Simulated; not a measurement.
An input for the program (CfPt5):

input.yaml

```yaml
crystal:
  lattice:
    - [5.264, 0.0, 0.0]
    - [-2.632, 4.5587577255, 0.0]
    - [0.0, 0.0, 4.417]
  atoms:
    - { symbol: Cf, position: [0.0, 0.0, 0.0] }
    - { symbol: Pt, position: [0.0, 0.5, 0.5] }
    - { symbol: Pt, position: [0.5, 0.5, 0.5] }
    - { symbol: Pt, position: [0.5, 0.0, 0.5] }
    - { symbol: Pt, position: [0.6666666667, 0.3333333333, 0.0] }
    - { symbol: Pt, position: [0.3333333333, 0.6666666667, 0.0] }
hamiltonian:
  xc: pbe
  pseudopotentials: { kind: paw }
kpoints:
  mp_grid: { grid: [6, 6, 6] }
scf:
  occupations: { method: fermi_dirac, width: 0.05 }
output:
  forces: true
  stress: true
  eigenvalues: true
```

Potentials or basis: built-in PAW.

Run with:

```sh
$ dft run input.yaml --threads 2 --pin off --max-ram 5120MiB --backend cpu --events-out ev --progress --plain --runs-dir out
```

Q: Does this run start?

A: The run stopped without a result. It printed:

Output:

```text
Error: no pseudopotential record for Cf at <dir> Nothing was run.
  By this build's list the table `kind: paw`, `source: dft` of `hamiltonian.pseudopotentials` has no Cf in this build's library.
Fix: take Cf from another table that serves this run, or name a record of your own for Cf alone.
  `kind` and `accuracy`, with `source`, `level` and `core` left out, under `hamiltonian.pseudopotentials` apply to every element of the deck. For PBE this build's library has files of Cf, which may not all serve this run, under
    kind: nc       accuracy: standard
  To change Cf alone, name a record of the deck's `kind` under `hamiltonian.pseudopotentials.paw`, as `Cf: <path>` (`python -m dft.pseudopotential add <file.upf> <file.paw>` makes one from a UPF file).
  `python` is the interpreter of the environment that holds the engine's wheel, or a checkout's `.venv/bin/python`.
```

Timing: the PBE single point behind this (6 atoms in its input) lasted 0.06 s of wall time on 2 threads of Arm Neoverse V1, with a peak memory of 0.074 GiB. The host was shared, so the time is rough. The program was a development build.
